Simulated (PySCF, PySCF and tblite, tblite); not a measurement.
# C₅H₇FO: a scan of ring puckering, part 2 of 4

PySCF and tblite. Atoms count from 0.

## 10. Shieldings, coordinate held at 31.7: PBE0/pcSseg-1

Job settings and geometry (Å):

```
{"job": {"kind": "nmr", "xc": "PBE0", "basis": "pcSseg-1", "every": 1, "pop": false}, "charge": 0, "multiplicity": 1}
F      2.664472    -0.038493    -1.093695
C      2.310602     0.326530     0.181362
O      1.277266    -0.445906     0.655050
C      0.051908    -0.237766     0.100948
C     -0.563825     0.695645    -0.637349
C     -1.791674    -0.197198    -0.717743
C     -1.331742    -0.659024     0.681764
H      2.060618     1.398062     0.140144
H      3.180289     0.133695     0.820175
H     -0.200746     1.418907    -1.349443
H     -1.724412    -0.967013    -1.476319
H     -2.771851     0.283766    -0.761781
H     -1.485079    -1.704852     0.955840
H     -1.653348    -0.005672     1.479390
```

Log:

```text
coarse grid: 11944 points
cycle   1  E = -369.1207476318  dE =  1.136e+00  |g| = 6.688e-01  |ddm| = 3.290e+00
cycle   2  E = -369.0649505505  dE =  5.580e-02  |g| = 8.923e-01  |ddm| = 9.155e-01
cycle   3  E = -369.2009715378  dE = -1.360e-01  |g| = 7.674e-02  |ddm| = 5.325e-01
cycle   4  E = -369.2015015809  dE = -5.300e-04  |g| = 6.061e-02  |ddm| = 1.234e-01
cycle   5  E = -369.2023239324  dE = -8.224e-04  |g| = 1.163e-02  |ddm| = 5.747e-02
cycle   6  E = -369.2023501113  dE = -2.618e-05  |g| = 4.075e-03  |ddm| = 1.246e-02
cycle   7  E = -369.2023539176  dE = -3.806e-06  |g| = 4.664e-04  |ddm| = 4.262e-03
final grid: 116456 points
cycle   8  E = -369.2630052334  dE = -3.103e-05  |g| = 1.166e-02  |ddm| = 2.882e-02
cycle   9  E = -369.2629732984  dE =  3.193e-05  |g| = 1.761e-02  |ddm| = 2.068e-02
cycle  10  E = -369.2630308799  dE = -5.758e-05  |g| = 2.092e-03  |ddm| = 1.321e-02
cycle  11  E = -369.2630318783  dE = -9.983e-07  |g| = 4.360e-04  |ddm| = 2.146e-03
cycle  12  E = -369.2630319139  dE = -3.565e-08  |g| = 1.682e-04  |ddm| = 4.893e-04
cycle  13  E = -369.2630319202  dE = -6.218e-09  |g| = 3.690e-05  |ddm| = 1.484e-04
cycle  14  E = -369.2630319204  dE = -2.073e-10  |g| = 1.497e-05  |ddm| = 3.092e-05
converged SCF energy = -369.2630319204

GIAO shielding tensors (ppm)
atom      isotropic    diamagn.    paramagn.     s11        s22        s33       span
  0 F      341.392     473.459    -132.067    224.809    358.239    441.128    216.319
  1 C       83.407     238.784    -155.377     58.087     81.508    110.625     52.537
  2 O      146.532     397.496    -250.964     42.947    119.837    276.812    233.864
  3 C       14.940     250.314    -235.374    -93.329     41.282     96.868    190.197
  4 C       72.870     256.835    -183.965    -18.973     93.137    144.447    163.420
  5 C      164.864     249.940     -85.076    140.008    163.972    190.612     50.604
  6 C      148.891     248.407     -99.516    128.127    153.649    164.897     36.770
  7 H       25.702      28.879      -3.177     22.481     25.971     28.654      6.172
  8 H       25.841      26.739      -0.897     21.409     25.851     30.265      8.856
  9 H       26.640      32.665      -6.024     23.894     25.224     30.803      6.909
 10 H       29.279      30.342      -1.063     24.432     28.403     35.002     10.570
 11 H       29.609      29.342       0.267     25.781     26.499     36.548     10.766
 12 H       29.174      29.540      -0.366     25.290     26.651     35.581     10.291
 13 H       28.394      30.012      -1.618     24.761     27.556     32.864      8.103
```

It took 7.2 s on 1 thread of AMD EPYC 9R45, shared host; peak memory 0.74 GiB.

Key values: HOMO -6.66 eV, LUMO -0.18 eV; dipole 1.40 D.

## 11. Shieldings, coordinate held at -25.7: PBE0/pcSseg-1

Job settings and geometry (Å):

```
{"job": {"kind": "nmr", "xc": "PBE0", "basis": "pcSseg-1", "every": 1, "pop": false}, "charge": 0, "multiplicity": 1}
F      3.453354    -0.143128     0.543846
C      2.285048     0.348662     0.073929
O      1.256456    -0.310374     0.737774
C      0.022087    -0.115063     0.222737
C     -0.508888     0.454538    -0.866715
C     -1.908188     0.175822    -0.355072
C     -1.232063    -0.981195     0.417611
H      2.251867     0.156060    -1.010727
H      2.276377     1.432732     0.276315
H     -0.161247     1.206756    -1.553995
H     -2.667724    -0.109455    -1.085509
H     -2.298008     0.954499     0.291053
H     -1.176680    -1.902813    -0.146953
H     -1.570295    -1.178564     1.435131
```

Log:

```text
coarse grid: 11944 points
cycle   1  E = -369.1304025772  dE =  1.158e+00  |g| = 6.713e-01  |ddm| = 3.293e+00
cycle   2  E = -369.0741630661  dE =  5.624e-02  |g| = 8.998e-01  |ddm| = 9.754e-01
cycle   3  E = -369.2124494706  dE = -1.383e-01  |g| = 6.100e-02  |ddm| = 5.538e-01
cycle   4  E = -369.2128970385  dE = -4.476e-04  |g| = 3.805e-02  |ddm| = 8.485e-02
cycle   5  E = -369.2132109354  dE = -3.139e-04  |g| = 1.058e-02  |ddm| = 4.203e-02
cycle   6  E = -369.2132302166  dE = -1.928e-05  |g| = 5.079e-03  |ddm| = 1.203e-02
cycle   7  E = -369.2132362222  dE = -6.006e-06  |g| = 5.191e-04  |ddm| = 4.890e-03
final grid: 116456 points
cycle   8  E = -369.2728244635  dE = -2.750e-05  |g| = 1.176e-02  |ddm| = 2.649e-02
cycle   9  E = -369.2727869692  dE =  3.749e-05  |g| = 1.842e-02  |ddm| = 2.163e-02
cycle  10  E = -369.2728506195  dE = -6.365e-05  |g| = 2.112e-03  |ddm| = 1.434e-02
cycle  11  E = -369.2728516708  dE = -1.051e-06  |g| = 4.099e-04  |ddm| = 2.226e-03
cycle  12  E = -369.2728517031  dE = -3.222e-08  |g| = 1.510e-04  |ddm| = 4.441e-04
cycle  13  E = -369.2728517080  dE = -4.946e-09  |g| = 2.856e-05  |ddm| = 1.293e-04
cycle  14  E = -369.2728517081  dE = -1.421e-10  |g| = 1.197e-05  |ddm| = 2.806e-05
converged SCF energy = -369.2728517081

GIAO shielding tensors (ppm)
atom      isotropic    diamagn.    paramagn.     s11        s22        s33       span
  0 F      363.038     466.616    -103.578    283.584    352.150    453.380    169.796
  1 C       81.033     240.880    -159.848     60.856     73.741    108.501     47.645
  2 O      158.457     398.612    -240.154     50.864    174.735    249.772    198.908
  3 C       21.567     250.610    -229.044    -84.971     45.478    104.193    189.164
  4 C       77.823     257.256    -179.433     -2.475     93.733    142.210    144.685
  5 C      164.057     250.355     -86.297    142.240    163.682    186.250     44.010
  6 C      149.440     248.745     -99.305    130.230    154.056    164.034     33.804
  7 H       25.915      28.849      -2.934     21.938     27.770     28.036      6.098
  8 H       25.775      28.339      -2.564     21.840     26.826     28.659      6.818
  9 H       27.086      33.049      -5.963     24.150     25.524     31.584      7.434
 10 H       29.675      29.301       0.375     25.951     26.637     36.438     10.487
 11 H       29.306      30.312      -1.006     24.896     28.016     35.006     10.110
 12 H       28.398      29.903      -1.505     25.327     27.087     32.779      7.452
 13 H       29.209      29.528      -0.319     25.309     26.886     35.431     10.122
```

It took 7.1 s on 1 thread of AMD EPYC 9R45, shared host; peak memory 0.74 GiB.

This run: HOMO -6.71 eV, LUMO 0.07 eV; dipole 2.03 D.

## 12. Shieldings, coordinate held at -13.2: PBE0/pcSseg-1

Job settings and geometry (Å):

```
{"job": {"kind": "nmr", "xc": "PBE0", "basis": "pcSseg-1", "every": 1, "pop": false}, "charge": 0, "multiplicity": 1}
F      3.473611    -0.148605     0.516719
C      2.294851     0.316526     0.046254
O      1.284212    -0.420863     0.649708
C      0.038773    -0.170051     0.179846
C     -0.512915     0.574531    -0.780874
C     -1.911438     0.153788    -0.391774
C     -1.224047    -0.947229     0.456861
H      2.294092     0.183139    -1.048421
H      2.231860     1.386869     0.305365
H     -0.165600     1.361022    -1.424406
H     -2.558607    -0.202286    -1.193457
H     -2.444535     0.890509     0.203495
H     -1.228928    -1.926964    -0.010275
H     -1.538102    -1.034640     1.495790
```

Log:

```text
coarse grid: 11944 points
cycle   1  E = -369.1481307234  dE =  1.157e+00  |g| = 6.711e-01  |ddm| = 3.320e+00
cycle   2  E = -369.0954581314  dE =  5.267e-02  |g| = 8.912e-01  |ddm| = 9.924e-01
cycle   3  E = -369.2301611876  dE = -1.347e-01  |g| = 5.807e-02  |ddm| = 5.579e-01
cycle   4  E = -369.2306050306  dE = -4.438e-04  |g| = 3.097e-02  |ddm| = 6.612e-02
cycle   5  E = -369.2308216671  dE = -2.166e-04  |g| = 4.336e-03  |ddm| = 3.135e-02
cycle   6  E = -369.2308249826  dE = -3.316e-06  |g| = 1.936e-03  |ddm| = 4.493e-03
final grid: 116456 points
cycle   7  E = -369.2906358053  dE = -3.227e-05  |g| = 1.082e-02  |ddm| = 3.041e-02
cycle   8  E = -369.2906114126  dE =  2.439e-05  |g| = 1.587e-02  |ddm| = 1.847e-02
cycle   9  E = -369.2906587105  dE = -4.730e-05  |g| = 1.297e-03  |ddm| = 1.136e-02
cycle  10  E = -369.2906590590  dE = -3.485e-07  |g| = 3.710e-04  |ddm| = 1.430e-03
cycle  11  E = -369.2906590842  dE = -2.518e-08  |g| = 1.573e-04  |ddm| = 4.012e-04
cycle  12  E = -369.2906590898  dE = -5.590e-09  |g| = 2.802e-05  |ddm| = 1.357e-04
cycle  13  E = -369.2906590899  dE = -1.579e-10  |g| = 1.033e-05  |ddm| = 2.922e-05
converged SCF energy = -369.2906590899

GIAO shielding tensors (ppm)
atom      isotropic    diamagn.    paramagn.     s11        s22        s33       span
  0 F      364.595     466.540    -101.945    284.778    354.997    454.009    169.231
  1 C       81.538     240.873    -159.335     61.284     74.054    109.276     47.992
  2 O      165.596     398.888    -233.292     62.698    185.707    248.382    185.684
  3 C       27.922     252.070    -224.148    -74.216     53.468    104.515    178.731
  4 C       81.782     257.698    -175.916      6.387     98.211    140.748    134.362
  5 C      164.495     251.282     -86.787    145.892    164.741    182.851     36.959
  6 C      151.325     249.103     -97.778    135.408    153.674    164.893     29.484
  7 H       25.942      28.798      -2.857     21.952     27.605     28.268      6.316
  8 H       25.864      28.541      -2.677     21.910     27.047     28.634      6.724
  9 H       27.203      33.351      -6.148     24.273     25.734     31.602      7.329
 10 H       29.650      29.256       0.395     25.951     26.814     36.185     10.234
 11 H       29.370      29.963      -0.593     25.496     27.420     35.195      9.699
 12 H       28.615      29.601      -0.986     26.155     26.412     33.278      7.123
 13 H       29.123      29.401      -0.278     25.480     26.939     34.950      9.470
```

Wall time 7 s (1 thread of AMD EPYC 9R45, shared host); peak memory 0.74 GiB.

Key values: HOMO -6.75 eV, LUMO 0.61 eV; dipole 2.10 D.

## 13. Shieldings, coordinate held at 0: PBE0/pcSseg-1

Job settings and geometry (Å):

```
{"job": {"kind": "nmr", "xc": "PBE0", "basis": "pcSseg-1", "every": 1, "pop": false}, "charge": 0, "multiplicity": 1}
F      3.484113    -0.154610     0.501608
C      2.303715     0.283065     0.009818
O      1.307755    -0.538088     0.521845
C      0.051338    -0.228244     0.118387
C     -0.525346     0.682105    -0.666190
C     -1.910086     0.131975    -0.421559
C     -1.226397    -0.922272     0.489432
H      2.357204     0.221785    -1.089979
H      2.174790     1.330132     0.331692
H     -0.181563     1.506215    -1.261510
H     -2.406673    -0.280717    -1.297848
H     -2.592997     0.803422     0.096089
H     -1.308362    -1.951908     0.148842
H     -1.493722    -0.866737     1.541936
```

Log:

```text
coarse grid: 11944 points
cycle   1  E = -369.1542621351  dE =  1.155e+00  |g| = 6.708e-01  |ddm| = 3.360e+00
cycle   2  E = -369.1026849491  dE =  5.158e-02  |g| = 8.884e-01  |ddm| = 1.003e+00
cycle   3  E = -369.2362327313  dE = -1.335e-01  |g| = 5.819e-02  |ddm| = 5.635e-01
cycle   4  E = -369.2366711586  dE = -4.384e-04  |g| = 3.088e-02  |ddm| = 5.958e-02
cycle   5  E = -369.2368858619  dE = -2.147e-04  |g| = 4.451e-03  |ddm| = 2.809e-02
cycle   6  E = -369.2368889946  dE = -3.133e-06  |g| = 2.577e-03  |ddm| = 5.469e-03
final grid: 116456 points
cycle   7  E = -369.2963490356  dE = -1.999e-05  |g| = 1.433e-02  |ddm| = 2.982e-02
cycle   8  E = -369.2962788915  dE =  7.014e-05  |g| = 2.393e-02  |ddm| = 2.535e-02
cycle   9  E = -369.2963871604  dE = -1.083e-04  |g| = 2.050e-03  |ddm| = 1.751e-02
cycle  10  E = -369.2963881945  dE = -1.034e-06  |g| = 3.443e-04  |ddm| = 1.981e-03
cycle  11  E = -369.2963882157  dE = -2.125e-08  |g| = 1.345e-04  |ddm| = 3.247e-04
cycle  12  E = -369.2963882195  dE = -3.789e-09  |g| = 2.537e-05  |ddm| = 1.065e-04
cycle  13  E = -369.2963882196  dE = -1.202e-10  |g| = 9.904e-06  |ddm| = 2.408e-05
converged SCF energy = -369.2963882196

GIAO shielding tensors (ppm)
atom      isotropic    diamagn.    paramagn.     s11        s22        s33       span
  0 F      365.591     466.484    -100.893    285.515    356.608    454.651    169.136
  1 C       81.797     240.841    -159.044     61.505     74.290    109.596     48.091
  2 O      168.326     399.018    -230.692     67.361    189.981    247.635    180.274
  3 C       30.587     253.029    -222.442    -70.113     57.101    104.772    174.885
  4 C       83.324     257.986    -174.662      9.302    100.703    139.968    130.666
  5 C      164.894     251.990     -87.097    147.759    165.631    181.291     33.533
  6 C      152.128     249.413     -97.286    137.988    152.669    165.726     27.738
  7 H       25.933      28.672      -2.739     21.954     27.349     28.498      6.544
  8 H       25.930      28.772      -2.843     21.947     27.337     28.505      6.557
  9 H       27.237      33.580      -6.344     24.311     25.772     31.627      7.316
 10 H       29.509      29.447       0.062     25.828     27.024     35.674      9.846
 11 H       29.507      29.516      -0.009     25.826     27.015     35.679      9.854
 12 H       28.865      29.326      -0.461     25.774     26.741     34.081      8.307
 13 H       28.870      29.409      -0.540     25.778     26.746     34.085      8.307
```

It took 7 s on 1 thread of AMD EPYC 9R45, shared host; peak memory 0.74 GiB.

This run: HOMO -6.76 eV, LUMO 0.91 eV; dipole 2.13 D.

## 14. Shieldings, coordinate held at 13.2: PBE0/pcSseg-1

Job settings and geometry (Å):

```
{"job": {"kind": "nmr", "xc": "PBE0", "basis": "pcSseg-1", "every": 1, "pop": false}, "charge": 0, "multiplicity": 1}
F      3.478612    -0.174126     0.480019
C      2.304895     0.252398    -0.037158
O      1.320119    -0.637876     0.371753
C      0.056401    -0.279165     0.041459
C     -0.544648     0.763101    -0.536699
C     -1.904171     0.108806    -0.448520
C     -1.232742    -0.900029     0.519474
H      2.411030     0.270032    -1.134972
H      2.116874     1.268236     0.348689
H     -0.209873     1.623950    -1.084607
H     -2.238524    -0.340791    -1.379947
H     -2.710714     0.706775    -0.024158
H     -1.384234    -1.957840     0.309900
H     -1.434919    -0.702240     1.567630
```

Log:

```text
coarse grid: 11944 points
cycle   1  E = -369.1492059143  dE =  1.157e+00  |g| = 6.706e-01  |ddm| = 3.320e+00
cycle   2  E = -369.0966242340  dE =  5.258e-02  |g| = 8.906e-01  |ddm| = 9.916e-01
cycle   3  E = -369.2311341306  dE = -1.345e-01  |g| = 5.803e-02  |ddm| = 5.576e-01
cycle   4  E = -369.2315770116  dE = -4.429e-04  |g| = 3.095e-02  |ddm| = 6.602e-02
cycle   5  E = -369.2317934560  dE = -2.164e-04  |g| = 4.313e-03  |ddm| = 3.133e-02
cycle   6  E = -369.2317967900  dE = -3.334e-06  |g| = 1.872e-03  |ddm| = 4.465e-03
final grid: 116456 points
cycle   7  E = -369.2906597706  dE = -3.121e-05  |g| = 1.087e-02  |ddm| = 2.550e-02
cycle   8  E = -369.2906350526  dE =  2.472e-05  |g| = 1.599e-02  |ddm| = 1.840e-02
cycle   9  E = -369.2906826313  dE = -4.758e-05  |g| = 1.317e-03  |ddm| = 1.137e-02
cycle  10  E = -369.2906829929  dE = -3.616e-07  |g| = 3.769e-04  |ddm| = 1.445e-03
cycle  11  E = -369.2906830191  dE = -2.622e-08  |g| = 1.550e-04  |ddm| = 4.056e-04
cycle  12  E = -369.2906830246  dE = -5.422e-09  |g| = 2.748e-05  |ddm| = 1.325e-04
cycle  13  E = -369.2906830247  dE = -1.471e-10  |g| = 1.043e-05  |ddm| = 2.822e-05
converged SCF energy = -369.2906830247

GIAO shielding tensors (ppm)
atom      isotropic    diamagn.    paramagn.     s11        s22        s33       span
  0 F      364.710     466.544    -101.833    284.989    355.074    454.069    169.079
  1 C       81.543     240.924    -159.381     61.297     74.024    109.309     48.012
  2 O      165.563     398.892    -233.329     62.609    186.025    248.054    185.445
  3 C       27.955     252.179    -224.225    -74.184     53.507    104.541    178.725
  4 C       81.770     257.647    -175.877      6.388     98.133    140.788    134.401
  5 C      164.461     251.352     -86.891    145.895    164.710    182.777     36.882
  6 C      151.295     249.026     -97.731    135.375    153.632    164.878     29.502
  7 H       25.867      28.448      -2.581     21.919     27.063     28.619      6.701
  8 H       25.941      28.919      -2.978     21.954     27.589     28.281      6.327
  9 H       27.201      33.377      -6.176     24.276     25.734     31.593      7.316
 10 H       29.367      29.898      -0.531     25.493     27.418     35.189      9.696
 11 H       29.650      29.332       0.319     25.954     26.812     36.185     10.230
 12 H       29.119      29.318      -0.199     25.480     26.933     34.945      9.465
 13 H       28.609      29.658      -1.049     26.147     26.406     33.272      7.125
```

It took 7 s on 1 thread of AMD EPYC 9R45, shared host; peak memory 0.73 GiB.

Key values: HOMO -6.75 eV, LUMO 0.61 eV; dipole 2.10 D.

## 15. Shieldings, coordinate held at 25.7: PBE0/pcSseg-1

Job settings and geometry (Å):

```
{"job": {"kind": "nmr", "xc": "PBE0", "basis": "pcSseg-1", "every": 1, "pop": false}, "charge": 0, "multiplicity": 1}
F      3.466972    -0.205450     0.456521
C      2.305974     0.233919    -0.078867
O      1.322628    -0.698311     0.232958
C      0.055274    -0.308640    -0.030355
C     -0.570322     0.815077    -0.403767
C     -1.892490     0.077173    -0.480937
C     -1.248134    -0.875626     0.553539
H      2.455914     0.323753    -1.167746
H      2.082700     1.218072     0.364458
H     -0.248099     1.710616    -0.907389
H     -2.074756    -0.391458    -1.441952
H     -2.789696     0.607392    -0.155314
H     -1.439730    -1.943846     0.448293
H     -1.398187    -0.564323     1.579234
```

Log:

```text
coarse grid: 11944 points
cycle   1  E = -369.1311885477  dE =  1.156e+00  |g| = 6.709e-01  |ddm| = 3.293e+00
cycle   2  E = -369.0750002009  dE =  5.619e-02  |g| = 8.992e-01  |ddm| = 9.750e-01
cycle   3  E = -369.2131415859  dE = -1.381e-01  |g| = 6.087e-02  |ddm| = 5.537e-01
cycle   4  E = -369.2135883002  dE = -4.467e-04  |g| = 3.785e-02  |ddm| = 8.443e-02
cycle   5  E = -369.2138993523  dE = -3.111e-04  |g| = 1.048e-02  |ddm| = 4.180e-02
cycle   6  E = -369.2139181374  dE = -1.879e-05  |g| = 5.093e-03  |ddm| = 1.194e-02
cycle   7  E = -369.2139241771  dE = -6.040e-06  |g| = 5.194e-04  |ddm| = 4.894e-03
final grid: 116456 points
cycle   8  E = -369.2728615209  dE = -2.874e-05  |g| = 1.176e-02  |ddm| = 2.675e-02
cycle   9  E = -369.2728245258  dE =  3.700e-05  |g| = 1.837e-02  |ddm| = 2.163e-02
cycle  10  E = -369.2728876119  dE = -6.309e-05  |g| = 2.126e-03  |ddm| = 1.423e-02
cycle  11  E = -369.2728886740  dE = -1.062e-06  |g| = 4.174e-04  |ddm| = 2.224e-03
cycle  12  E = -369.2728887070  dE = -3.297e-08  |g| = 1.539e-04  |ddm| = 4.619e-04
cycle  13  E = -369.2728887121  dE = -5.123e-09  |g| = 2.998e-05  |ddm| = 1.309e-04
cycle  14  E = -369.2728887122  dE = -1.575e-10  |g| = 1.250e-05  |ddm| = 2.859e-05
converged SCF energy = -369.2728887122

GIAO shielding tensors (ppm)
atom      isotropic    diamagn.    paramagn.     s11        s22        s33       span
  0 F      363.130     466.622    -103.492    283.675    352.297    453.418    169.743
  1 C       81.042     240.937    -159.895     60.870     73.731    108.524     47.654
  2 O      158.385     398.616    -240.231     50.778    175.516    248.862    198.084
  3 C       21.573     250.904    -229.331    -84.965     45.396    104.287    189.252
  4 C       77.811     256.999    -179.188     -2.420     93.677    142.177    144.597
  5 C      164.008     250.536     -86.528    142.170    163.691    186.162     43.993
  6 C      149.405     248.567     -99.162    130.198    154.048    163.969     33.771
  7 H       25.777      28.256      -2.479     21.846     26.844     28.641      6.795
  8 H       25.913      28.961      -3.047     21.948     27.744     28.049      6.101
  9 H       27.082      33.033      -5.951     24.155     25.513     31.579      7.423
 10 H       29.298      30.278      -0.980     24.894     28.008     34.993     10.100
 11 H       29.671      29.371       0.300     25.944     26.638     36.431     10.486
 12 H       29.207      29.447      -0.241     25.308     26.887     35.425     10.116
 13 H       28.395      29.936      -1.540     25.325     27.084     32.776      7.451
```

Run time: 7.1 s. Hardware: 1 thread of AMD EPYC 9R45, shared host; peak memory 0.73 GiB.

Key values: HOMO -6.71 eV, LUMO 0.07 eV; dipole 2.03 D.

(Continued in part 3 of 4.)
